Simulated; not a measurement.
CdO2 under changes of volume

One of the cells (14.470 Å³/atom); the others are scaled copies at fixed shape and fractional positions:

```
Cd O
1.0
     3.47623    0.00000    0.00000
    -1.73811    3.01050    0.00000
     0.00000    0.00000    4.14808
Cd O
1 2
Direct
  0.00000 0.00000 0.00000
  0.33333 0.66667 0.24422
  0.66667 0.33333 0.75578
```

The cell comes from a database or a generator and needn't be the stable form of this composition.

| Property | Result |
| --- | --- |
| Program | unnamed code |
| Functional | PBEsol |
| Potentials or basis | built-in PAW |
| Cutoff | 420 eV (not typed: the program's choice for these potentials) |
| k mesh | 9 × 9 × 7 |
| Occupations | fermi-dirac, width 0.05 eV |
| Spin | no spin polarisation |

```csv
volume (Å³/atom),energy over the lowest point (meV/atom),pressure (GPa),largest force (eV/Å)
13.602,0.00,-6.1,0.012
13.891,12.83,-7.8,0.107
14.181,28.53,-9.3,0.216
14.470,46.71,-10.6,0.316
14.760,67.12,-11.7,0.409
15.049,89.39,-12.7,0.494
15.338,?,?,?
```

Question: What does the run at 15.338 Å³/atom give?

Answer: Energy over the lowest point 113.23 meV/atom; pressure -13.5 GPa; largest force 0.573 eV/Å.

Worked out: A Birch-Murnaghan fit of order 3 (a polynomial in V^(-2/3)) to the other rows has no minimum within the range. It gives 113.33 meV/atom at 15.338 Å³/atom, against the run's 113.23, and -dE/dV = -13.7 GPa, against -13.5.

Energies are extrapolated to zero smearing.

Caveats: the PAW data sets come from PBE, with cores solved anew for the run's functional, which leaves a small shift of forces and pressure.

Time and hardware: 7 timed runs behind this (PBEsol single point; inputs of 3 atoms) took 2.6 to 3.9 s of wall time each (median 2.9 s), on one thread of Intel Xeon at 2.3 GHz. Launch command: `dft run input.yaml --threads 1 --pin off --max-ram 3584MiB --backend cpu --events-out ev --progress --plain --runs-dir out`. The hosts were shared, so the times are rough. The program was a development build.
